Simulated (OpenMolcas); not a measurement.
# A workflow on VH8O4F2 (cis-VF2(H2O)4)

Wanted: a series of 10 runs (ROHF/ANO-RCC-MB, CASSCF(3,5)/ANO-RCC-VDZP, CASPT2[IPEA 0](3,5)/ANO-RCC-VDZP, PC-NEVPT2(3,5)/ANO-RCC-VDZP, MC-PDFT[ftrevPBE](3,5)/ANO-RCC-VDZP, SC-NEVPT2(3,5)/ANO-RCC-VDZP) of F2H8O4V. 

The calculation is run with OpenMolcas 26.06.

1 further run of the same task is left out (it didn't finish).

### 1 The structure to begin with

VH8O4F2: 15 atoms, total charge 0, spin state quartet. As SMILES, `[OH2]->[V](<-[OH2])(<-[OH2])(<-[OH2])([F])[F]`. Geometry: a GFN2-xTB relaxation, a rough one for these elements and not checked as a minimum. This is one conformer, not always the lowest.

Bond lengths: V1–F2 1.942 Å, V1–O3 2.223 Å, V1–F6 1.941 Å, V1–O7 2.223 Å, V1–O10 2.212 Å, V1–O13 2.211 Å, O3–H4 0.963 Å, O3–H5 0.968 Å, O7–H8 0.963 Å, O7–H9 0.968 Å, O10–H11 0.969 Å, O10–H12 0.971 Å, O13–H14 0.969 Å, O13–H15 0.972 Å. Some angles: F2–V1–O3 174.9°, F2–V1–F6 106.3°, F2–V1–O7 78.6°, F2–V1–O10 83.1°, F2–V1–O13 86.3°, O3–V1–F6 78.6°, O3–V1–O7 96.5°, O3–V1–O10 98.8°, O3–V1–O13 93.0°, F6–V1–O7 174.9°.

### 2 A single-point energy at ROHF/ANO-RCC-MB (DKH2) (run 1)

Input file step1.inp:

```
* F2H8O4V Hartree-Fock
>>> EXPORT MOLCAS_PRINT=2

&GATEWAY
 Coord
 15
 angstrom
 V        0.067170       0.000810       0.066620
 F       -0.200120       0.046330       1.989690
 O        0.184280      -0.103080      -2.150530
 H       -0.016500      -1.015930      -2.383820
 H        1.149360      -0.033200      -2.130360
 F        1.987860      -0.020730      -0.215670
 O       -2.150470       0.076080       0.198950
 H       -2.395790       0.984120      -0.009610
 H       -2.117870       0.018080       1.164450
 O        0.272550       2.189240       0.312390
 H        1.200070       2.138190       0.037300
 H        0.300250       2.048550       1.273030
 O        0.343800      -2.180670       0.299370
 H        0.072610      -2.122090       1.227930
 H        1.302790      -2.025680       0.320260
 Basis
 ANO-RCC-MB
 Group
 NoSym

&SEWARD

&SCF
 UHF
 Spin
 4
 PrOrbitals
 1 1

&RASSCF
 FileOrb
 $Project.UnaOrb
 Spin
 4
 Nactel
 3 0 0
 Inactive
 39
 Ras2
 3
 OutOrbitals
 Canonical
 OrbListing
 Few
```

On the command line:

```bash
$ export MOLCAS_MEM=1860
$ pymolcas step1.inp > step1.log
```

Log:

```text
--- Start Module: gateway ---
[...]
--- Stop Module: gateway /rc=_RC_ALL_IS_WELL_ ---
[...]
      Basis functions           56
[...]
--- Start Module: scf ---
[...]
       Convergence after  21 Iterations
[...]
::    Total SCF energy                              -1451.4165500406
[...]
      Total spin, S                                     1.5012231146
[...]
--- Stop Module: scf /rc=_RC_ALL_IS_WELL_ ---
[...]
--- Start Module: rasscf ---
[...]
      Number of active orbitals                  3
[...]
      Spin quantum number                      1.5
[...]
      Active orbitals                            3
[...]
      Number of CSFs                             1
[...]
      Number of root(s) required                 1
[...]
      Convergence after  7 iterations
[...]
      printout of CI-coefficients larger than  0.05 for root  1
      energy=   -1451.415518
      conf/sym  111     Coeff  Weight
             1  uuu   1.00000 1.00000
      Natural orbitals and occupation numbers for root  1
      sym 1:   1.000000   1.000000   1.000000
      ************************************************************************************************************************
      *                                                    Final results                                                     *
[...]
::    RASSCF root number  1 Total energy:  -1451.41551752
[...]
      Total electronic charge=   81.000000
      Total            charge=   -0.000000
[...]
      Dipole Moment (debye):
      Origin of the operator (angstrom)=    0.0950    0.0014    0.0942
                   X= -1.3223E+00               Y= -2.6402E-02               Z= -1.3157E+00           Total=  1.8655E+00
      Quadrupole Moment (debye*angstrom):
[...]
--- Stop Module: rasscf /rc=_RC_ALL_IS_WELL_ ---
[...]
```

Wall time 15 s (1 thread of Arm Neoverse V2, shared host); peak memory 0.41 GiB.

### 3 The excited states at CASSCF(3,5)/ANO-RCC-VDZP (DKH2, RICD fitting, 10 states averaged) (run 2)

Input file step2.input:

```
&GATEWAY
  Coord
  15
  angstrom
  V        0.067170       0.000810       0.066620
  F       -0.200120       0.046330       1.989690
  O        0.184280      -0.103080      -2.150530
  H       -0.016500      -1.015930      -2.383820
  H        1.149360      -0.033200      -2.130360
  F        1.987860      -0.020730      -0.215670
  O       -2.150470       0.076080       0.198950
  H       -2.395790       0.984120      -0.009610
  H       -2.117870       0.018080       1.164450
  O        0.272550       2.189240       0.312390
  H        1.200070       2.138190       0.037300
  H        0.300250       2.048550       1.273030
  O        0.343800      -2.180670       0.299370
  H        0.072610      -2.122090       1.227930
  H        1.302790      -2.025680       0.320260
  Basis
  ANO-RCC-MB
  Group
  NoSym

&SEWARD

&RASSCF
  FileOrb
  $CurrDir/step1.RasOrb
  Alter
  2
  1 43 47
  1 44 48
  Spin
  4
  Nactel
  3 0 0
  Inactive
  39
  Ras2
  5
  CIRoot
  10 10 1
  OrbListing
  Nothing
>>> COPY $Project.RunFile RUNFIL1
>>> COPY $Project.RasOrb INPORB

&GATEWAY
  Coord
  15
  angstrom
  V        0.067170       0.000810       0.066620
  F       -0.200120       0.046330       1.989690
  O        0.184280      -0.103080      -2.150530
  H       -0.016500      -1.015930      -2.383820
  H        1.149360      -0.033200      -2.130360
  F        1.987860      -0.020730      -0.215670
  O       -2.150470       0.076080       0.198950
  H       -2.395790       0.984120      -0.009610
  H       -2.117870       0.018080       1.164450
  O        0.272550       2.189240       0.312390
  H        1.200070       2.138190       0.037300
  H        0.300250       2.048550       1.273030
  O        0.343800      -2.180670       0.299370
  H        0.072610      -2.122090       1.227930
  H        1.302790      -2.025680       0.320260
  Basis
  ANO-RCC-VDZP
  Group
  NoSym
  RICD

&SEWARD
>>> COPY $Project.RunFile RUNFIL2

&EXPBAS

&RASSCF
  FileOrb
  $Project.ExpOrb
  Spin
  4
  Nactel
  3 0 0
  Inactive
  39
  Ras2
  5
  CIRoot
  10 10 1
  OrbListing
  Few
  OrbAppear
  Compact
```

On the command line:

```bash
$ export MOLCAS_MEM=1860
$ pymolcas step2.input > step2.log
```

Log:

```text
--- Start Module: gateway ---
[...]
      Basis functions           56
[...]
      Number of active orbitals                  5
[...]
      Spin quantum number                      1.5
[...]
      Active orbitals                            5
[...]
      Number of CSFs                            10
[...]
      Number of root(s) required                10
[...]
      Convergence after 15 iterations
[...]
      printout of CI-coefficients larger than  0.05 for root  1
      energy=   -1451.415053
      conf/sym  11111     Coeff  Weight
             1  uuu00   0.65905 0.43435
             2  uu0u0   0.12940 0.01674
             4  u0uu0   0.09345 0.00873
             5  u0u0u  -0.35404 0.12534
             6  u00uu  -0.06985 0.00488
             7  0uuu0   0.50308 0.25309
[...]
      Natural orbitals and occupation numbers for root  1
      sym 1:   0.999647   0.999647   1.000000   0.000353   0.000353
      Natural orbitals and occupation numbers for root  2
      sym 1:   0.075085   0.924915   1.000000   0.924915   0.075085
      Natural orbitals and occupation numbers for root  3
      sym 1:   0.887842   0.112158   1.000000   0.887842   0.112158
[...]
::    RASSCF root number  1 Total energy:  -1451.41505347
::    RASSCF root number  2 Total energy:  -1451.36131701
[...]
      Basis functions          158
[...]
--- Start Module: expbas ---
[...]
      Convergence after 17 iterations
[...]
      Natural orbitals and occupation numbers for root  7
      sym 1:   0.970574   0.029426   0.029426   1.000000   0.970574
      Natural orbitals and occupation numbers for root  8
      sym 1:   0.118544   0.881456   1.000000   0.118544   0.881456
      Natural orbitals and occupation numbers for root  9
      sym 1:   1.000000   0.180914   0.819086   0.180914   0.819086
      Natural orbitals and occupation numbers for root 10
      sym 1:   1.000000   0.058958   0.058958   0.941042   0.941042
      ************************************************************************************************************************
      *                                                    Final results                                                     *
[...]
::    RASSCF root number  7 Total energy:  -1451.85463274
::    RASSCF root number  8 Total energy:  -1451.82054891
::    RASSCF root number  9 Total energy:  -1451.81288990
::    RASSCF root number 10 Total energy:  -1451.80043118
[...]
      Dipole Moment (debye):
      Origin of the operator (angstrom)=    0.0950    0.0014    0.0942
                   X= -2.4882E+00               Y= -4.2582E-02               Z= -2.4719E+00           Total=  3.5076E+00
      Quadrupole Moment (debye*angstrom):
[...]
```

Wall time 70 s (1 thread of Arm Neoverse V2, shared host); peak memory 0.41 GiB.

The roots found:

| excited state | energy (eV) |
| --- | --- |
| 1 | 1.260 |
| 2 | 1.328 |
| 3 | 1.441 |
| 4 | 1.947 |
| 5 | 2.173 |
| 6 | 2.499 |
| 7 | 3.427 |
| 8 | 3.635 |
| 9 | 3.974 |

Runs 3 to 9 aren't shown in full; the table further down has their settings and results.

### 4 The energy at SC-NEVPT2(3,5)/ANO-RCC-VDZP (DKH2, RICD fitting, pt2 variant SC-NEVPT2) (run 10)

Input file step10.inp:

```
&GATEWAY
  Coord
  15
  angstrom
  V        0.067170       0.000810       0.066620
  F       -0.200120       0.046330       1.989690
  O        0.184280      -0.103080      -2.150530
  H       -0.016500      -1.015930      -2.383820
  H        1.149360      -0.033200      -2.130360
  F        1.987860      -0.020730      -0.215670
  O       -2.150470       0.076080       0.198950
  H       -2.395790       0.984120      -0.009610
  H       -2.117870       0.018080       1.164450
  O        0.272550       2.189240       0.312390
  H        1.200070       2.138190       0.037300
  H        0.300250       2.048550       1.273030
  O        0.343800      -2.180670       0.299370
  H        0.072610      -2.122090       1.227930
  H        1.302790      -2.025680       0.320260
  Basis=ANO-RCC-VDZP
  Group=NoSym
  RICD

&SEWARD

&RASSCF
  FileOrb=$CurrDir/step2.RasOrb
  Spin=4
  Nactel=3 0 0
  Inactive=39
  Ras2=5
  OrbListing=Few
  OrbAppear=Compact

&CASPT2
  SC-NEVPT2
```

On the command line:

```bash
$ export MOLCAS_MEM=1860
$ pymolcas step10.inp > step10.log
```

Log:

```text
--- Start Module: gateway ---
[...]
--- Stop Module: gateway /rc=_RC_ALL_IS_WELL_ ---
[...]
      Basis functions          158
[...]
--- Start Module: rasscf ---
[...]
      Number of active orbitals                  5
[...]
      Spin quantum number                      1.5
[...]
      Active orbitals                            5
[...]
      Number of CSFs                            10
[...]
      Number of root(s) required                 1
[...]
      Convergence after179 iterations
[...]
      printout of CI-coefficients larger than  0.05 for root  1
      energy=   -1451.953962
      conf/sym  11111     Coeff  Weight
             1  uuu00   0.99889 0.99778
      Natural orbitals and occupation numbers for root  1
      sym 1:   1.000000   0.997783   0.997783   0.002217   0.002217
      ************************************************************************************************************************
      *                                                    Final results                                                     *
[...]
::    RASSCF root number  1 Total energy:  -1451.95396217
[...]
      Total electronic charge=   81.000000
      Total            charge=   -0.000000
[...]
      Dipole Moment (debye):
      Origin of the operator (angstrom)=    0.0950    0.0014    0.0942
                   X= -2.3933E+00               Y= -4.0900E-02               Z= -2.3777E+00           Total=  3.3738E+00
      Quadrupole Moment (debye*angstrom):
[...]
--- Stop Module: rasscf /rc=_RC_ALL_IS_WELL_ ---
[...]
--- Start Module: caspt2 ---
[...]
      E2 (Variational):          -1.5346057900
[...]
      E2 (Variational):          -1.5335254697
      Total energy:           -1453.4874876457
[...]
      Reference weight:           0.72154
[...]
::    SC-NEVPT2 Root  1     Total energy:  -1453.48748765
[...]
--- Stop Module: caspt2 /rc=_RC_ALL_IS_WELL_ ---
[...]
```

It took 4.4 min on 1 thread of Arm Neoverse V2, shared host; peak memory 0.27 GiB.

### 5 All runs side by side

| run | level | integral approximation | task | partner | energy (Eh) | dipole moment (D) of the reference | wall time |
| --- | --- | --- | --- | --- | --- | --- | --- |
| 1 | ROHF/ANO-RCC-MB (DKH2) | none | energy | base | -1451.415518 | 1.87 | 15 s |
| 2 | CASSCF(3,5)/ANO-RCC-VDZP (DKH2, RICD fitting, 10 states averaged) | RICD | excited | base | -1451.946486 | 3.39 | 70 s |
| 3 | CASSCF(3,5)/ANO-RCC-VDZP (DKH2, RICD fitting, multiplet size 4, 10 states averaged, second multiplicity 2, second roots 15) | RICD | magnetism | base | -1451.946486 | – | 74 s |
| 4 | CASPT2[IPEA 0](3,5)/ANO-RCC-VDZP (DKH2, RICD fitting, ipea shift 0 Eh, multiplet size 4, pt2 variant MS, 10 states averaged) | RICD | magnetism | base | -1453.514167 | – | 8.1 min |
| 5 | PC-NEVPT2(3,5)/ANO-RCC-VDZP (DKH2, RICD fitting, pt2 variant QD-PC-NEVPT2, 10 states averaged) | RICD | excited | base | -1453.492239 | 3.39 | 99 s |
| 6 | MC-PDFT[ftrevPBE](3,5)/ANO-RCC-VDZP (DKH2, RICD fitting, 10 states averaged) | RICD | excited | base | -1455.422184 | 3.39 | 99 s |
| 7 | CASPT2[IPEA 0](3,5)/ANO-RCC-VDZP (DKH2, RICD fitting, ipea shift 0 Eh, pt2 variant SS) | RICD | energy | other spin | -1453.444650 | 3.27 | 92 s |
| 8 | SC-NEVPT2(3,5)/ANO-RCC-VDZP (DKH2, RICD fitting, pt2 variant SC-NEVPT2) | RICD | energy | other spin | -1453.428221 | 3.27 | 84 s |
| 9 | CASPT2[IPEA 0](3,5)/ANO-RCC-VDZP (DKH2, RICD fitting, ipea shift 0 Eh, pt2 variant SS) | RICD | energy | base | -1453.508763 | 3.37 | 4.7 min |
| 10 | SC-NEVPT2(3,5)/ANO-RCC-VDZP (DKH2, RICD fitting, pt2 variant SC-NEVPT2) | RICD | energy | base | -1453.487488 | 3.37 | 4.4 min |

### 6 Results

```
                                                           quantity           value
                  run 10, SC-NEVPT2(3,5)/ANO-RCC-VDZP: total energy  -1453.48749 Eh
run 10, SC-NEVPT2(3,5)/ANO-RCC-VDZP: dipole moment (CASSCF density)          3.37 D
```

**Reading.** In run 1 the basis is minimal, so the values are rough. All runs together took 26 min, the longest 8.1 min.
